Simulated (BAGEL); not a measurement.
**C2HCl2F3 (2,2-Dichloro-1,1,1-trifluoroethane) at HF/STO-3G (density fitting with cc-pvqz-jkfit)**

Aim: the energy change on altering one bond length of C2HCl2F3 (2,2-Dichloro-1,1,1-trifluoroethane) at HF/STO-3G (density fitting with cc-pvqz-jkfit), from 2 runs. 

The results are computed with BAGEL 1.2.2.

5 further runs of the same task are left out: 3 that didn't finish, 2 set aside as unsound or not needed.

## 1. The structure to begin with

The species is C2HCl2F3 (8 atoms), meant as a singlet with charge 0. SMILES: `FC(F)(F)C(Cl)Cl`. The shape is that of a PBE0-D4/def2-TZVP optimisation.

Bond lengths: F1–C2 1.332 Å, C2–F3 1.332 Å, C2–F4 1.325 Å, C2–C5 1.533 Å, C5–Cl6 1.757 Å, C5–Cl7 1.757 Å, C5–H8 1.088 Å. Some angles: F1–C2–F3 107.8°, F1–C2–F4 108.6°, F1–C2–C5 109.7°, F3–C2–F4 108.6°, F3–C2–C5 109.7°, F4–C2–C5 112.5°, C2–C5–Cl6 110.2°, C2–C5–Cl7 110.2°, Cl6–C5–Cl7 112.2°, C2–C5–H8 107.9°.

## 2. The energy at HF/STO-3G (density fitting with cc-pvqz-jkfit)

Contents of input.json:

```json
{ "bagel": [

{
  "title": "molecule",
  "basis": "sto-3g",
  "df_basis": "cc-pvqz-jkfit",
  "angstrom": true,
  "geometry": [
    { "atom": "F", "xyz": [      -0.219880,      -1.335100,       1.156620 ] },
    { "atom": "C", "xyz": [       0.179750,      -0.765020,       0.020570 ] },
    { "atom": "F", "xyz": [       1.491790,      -0.966290,      -0.095440 ] },
    { "atom": "F", "xyz": [      -0.429870,      -1.366410,      -0.989900 ] },
    { "atom": "C", "xyz": [      -0.109700,       0.739490,       0.067610 ] },
    { "atom": "Cl", "xyz": [      -1.826720,       1.018760,       0.311060 ] },
    { "atom": "Cl", "xyz": [       0.489820,       1.517250,      -1.388840 ] },
    { "atom": "H", "xyz": [       0.424790,       1.157290,       0.918320 ] }
  ]
},

{ "title": "hf" },

{ "title": "print", "file": "orbitals.molden", "orbitals": true }

]}
```

On the command line:

```
$ BAGEL_NUM_THREADS=1 BAGEL input.json > input.out
```

Standard output:

```text
* using 1 threads per process

  ===============================================================
  ===============================================================

  *** Geometry ***

  { "atom" : "F", "xyz" : [     -0.415513,     -2.522973,      2.185695 ] },
  { "atom" : "C", "xyz" : [      0.339678,     -1.445678,      0.038872 ] },
  { "atom" : "F", "xyz" : [      2.819075,     -1.826023,     -0.180355 ] },
  { "atom" : "F", "xyz" : [     -0.812337,     -2.582141,     -1.870640 ] },
  { "atom" : "C", "xyz" : [     -0.207303,      1.397434,      0.127764 ] },
  { "atom" : "Cl", "xyz" : [     -3.452001,      1.925177,      0.587818 ] },
  { "atom" : "Cl", "xyz" : [      0.925626,      2.867187,     -2.624527 ] },
  { "atom" : "H", "xyz" : [      0.802737,      2.186961,      1.735373 ] },

  Number of auxiliary basis functions:      877

  Since a DF basis is specified, we compute 2- and 3-index integrals:
    o Being stored without compression. Storage requirement is 0.014 GB

  Number of basis functions:       44
  Number of electrons      :       74

    * METHOD: MOLECULE                             0.68

  *** RHF ***

  === Nuclear Repulsion ===
   493.1800326538

      * DIIS with orbital gradients will be used.

  === RHF iteration (sto-3g) ===
      0      -1278.33936560          0.02266009           0.11
      1      -1278.61186011          0.00893757           0.10
      2      -1278.65605257          0.00120081           0.10
      3      -1278.65777617          0.00033516           0.11
      4      -1278.65791318          0.00005231           0.10
      5      -1278.65791623          0.00000743           0.10
      6      -1278.65791630          0.00000137           0.10
      7      -1278.65791630          0.00000038           0.10
      8      -1278.65791630          0.00000011           0.10
      9      -1278.65791630          0.00000004           0.10
     10      -1278.65791630          0.00000001           0.10
     11      -1278.65791630          0.00000000           0.10
    * SCF iteration converged.

    * Permanent dipole moment:
           (   -0.372037,     0.025096,    -0.499873) a.u.

    * METHOD: HF                                   1.40

    * METHOD: PRINT                                0.00

  ===============================================================
```

Run time: 2.3 s. Hardware: 1 thread of Arm Neoverse V2, shared host; peak memory 0.12 GiB.

## 3. The distorted shape

Contents of input.json:

```json
{ "bagel": [

{
  "title": "molecule",
  "basis": "sto-3g",
  "df_basis": "cc-pvqz-jkfit",
  "angstrom": true,
  "geometry": [
    { "atom": "F", "xyz": [    1.840565,   -1.670227,    0.864477 ] },
    { "atom": "C", "xyz": [    2.240195,   -1.100147,   -0.271573 ] },
    { "atom": "F", "xyz": [    3.552235,   -1.301417,   -0.387583 ] },
    { "atom": "F", "xyz": [    1.630575,   -1.701537,   -1.282043 ] },
    { "atom": "C", "xyz": [    1.950745,    0.404363,   -0.224533 ] },
    { "atom": "Cl", "xyz": [   -1.826720,    1.018760,    0.311060 ] },
    { "atom": "Cl", "xyz": [    2.550265,    1.182123,   -1.680983 ] },
    { "atom": "H", "xyz": [    2.485235,    0.822163,    0.626177 ] }
  ]
},
{ "title": "hf", "charge": 0 },
{ "title": "print", "file": "orbitals.molden", "orbitals": true }

]}
```

On the command line:

```
$ BAGEL_NUM_THREADS=1 BAGEL input.json > input.out
```

Standard output:

```text
* using 1 threads per process

  ===============================================================
  ===============================================================

  *** Geometry ***

  { "atom" : "F", "xyz" : [      3.478164,     -3.156272,      1.633625 ] },
  { "atom" : "C", "xyz" : [      4.233355,     -2.078977,     -0.513199 ] },
  { "atom" : "F", "xyz" : [      6.712751,     -2.459322,     -0.732426 ] },
  { "atom" : "F", "xyz" : [      3.081340,     -3.215439,     -2.422710 ] },
  { "atom" : "C", "xyz" : [      3.686374,      0.764135,     -0.424306 ] },
  { "atom" : "Cl", "xyz" : [     -3.452001,      1.925177,      0.587818 ] },
  { "atom" : "Cl", "xyz" : [      4.819302,      2.233889,     -3.176597 ] },
  { "atom" : "H", "xyz" : [      4.696414,      1.553663,      1.183303 ] },

  Number of auxiliary basis functions:      877

  Since a DF basis is specified, we compute 2- and 3-index integrals:
    o Being stored without compression. Storage requirement is 0.014 GB

  Number of basis functions:       44
  Number of electrons      :       74

    * METHOD: MOLECULE                             0.77

  *** RHF ***

  === Nuclear Repulsion ===
   419.8180983128

      * DIIS with orbital gradients will be used.

  === RHF iteration (sto-3g) ===
      0      -1277.90897585          0.02478932           0.14
      1      -1277.70017237          0.02360917           0.13
      2      -1278.22341273          0.01001776           0.14
      3      -1278.27202077          0.00520493           0.13
      4      -1277.91542958          0.01467110           0.14
      5      -1277.96034736          0.01381200           0.13
      6      -1277.96034384          0.01392810           0.14
      7      -1277.98641903          0.01402430           0.14
      8      -1277.92317672          0.01427665           0.13
      9      -1277.82513439          0.01346304           0.14
     10      -1278.09441254          0.01528603           0.14
     11      -1278.17691099          0.01198131           0.14
     12      -1278.24405895          0.00860365           0.14
     13      -1278.30434064          0.00754033           0.13
     14      -1277.83517279          0.01824055           0.14
     15      -1277.94013802          0.01320943           0.13
     16      -1278.24988688          0.00770735           0.14
     17      -1278.25524508          0.00732003           0.13
     18      -1278.24846989          0.00807406           0.14
     19      -1278.25330535          0.00757628           0.13
     20      -1278.27208114          0.00525021           0.13
     21      -1277.93497801          0.01648251           0.14
     22      -1278.13733211          0.01470753           0.14
     23      -1278.14471125          0.01513624           0.14
     24      -1278.11837539          0.01543014           0.13
     25      -1278.05771430          0.01570405           0.14
     26      -1277.93557898          0.02273750           0.14
     27      -1278.19751202          0.01168407           0.14
     28      -1278.15773280          0.01352606           0.13
     29      -1278.13828680          0.01368147           0.13
     30      -1278.12927221          0.01410181           0.14
     31      -1278.07352495          0.01424247           0.14
     32      -1278.24778881          0.00915144           0.13
     33      -1278.30738367          0.00678085           0.13
     34      -1278.35439285          0.00422826           0.13
     35      -1278.37145364          0.00125531           0.13
     36      -1278.37232983          0.00061345           0.13
     37      -1278.37262729          0.00024614           0.14
     38      -1278.37276656          0.00025807           0.14
     39      -1278.37305639          0.00014724           0.13
     40      -1278.37348626          0.00012538           0.14
     41      -1278.37359065          0.00020755           0.13
     42      -1278.37363606          0.00050695           0.14
     43      -1278.37383413          0.00022975           0.14
     44      -1278.37382985          0.00030818           0.13
     45      -1278.37391672          0.00007494           0.13
     46      -1278.37392702          0.00001979           0.13
     47      -1278.37392891          0.00000755           0.13
     48      -1278.37392919          0.00000720           0.13
     49      -1278.37392950          0.00000484           0.13
     50      -1278.37393022          0.00000789           0.13
     51      -1278.37393064          0.00000115           0.13
     52      -1278.37393068          0.00000049           0.13
     53      -1278.37393069          0.00000029           0.13
     54      -1278.37393069          0.00000006           0.13
     55      -1278.37393069          0.00000003           0.13
     56      -1278.37393069          0.00000000           0.12
    * SCF iteration converged.

    * Permanent dipole moment:
           (   -2.316770,     0.276263,    -0.001263) a.u.

    * METHOD: HF                                   7.85

    * METHOD: PRINT                                0.00

  ===============================================================
```

Wall time 9 s (1 thread of Arm Neoverse V2, shared host); peak memory 0.12 GiB.

## 4. Summary of results

At HF/STO-3G (density fitting with cc-pvqz-jkfit):

| quantity | value |
| --- | --- |
| first shape: total energy | -1278.65792 Eh |
| first shape: dipole moment | 1.59 D |
| first shape: HOMO energy | -10.95 eV |
| first shape: LUMO energy | 8.04 eV |
| first shape: HOMO–LUMO gap | 19.00 eV |
| distorted shape: total energy | -1278.37393 Eh |
| distorted shape: dipole moment | 5.93 D |
| distorted shape: HOMO energy | -6.40 eV |
| distorted shape: LUMO energy | -2.18 eV |
| distorted shape: HOMO–LUMO gap | 4.23 eV |
| energy change with the C5–Cl6 bond stretched from 1.757 to 3.864 Å | 7.728 eV |

What this shows: One bond (distorted shape) is far stretched, which a spin-restricted single reference describes badly; a broken-symmetry solution may lie lower. With the C5–Cl6 bond stretched from 1.757 to 3.864 Å the energy rises by 7.73 eV (178 kcal/mol). The first shape isn't relaxed at this level, so the change isn't measured from a minimum. A restricted reference can't describe the breaking bond well at this length. The minimal basis adds a large error of its own.
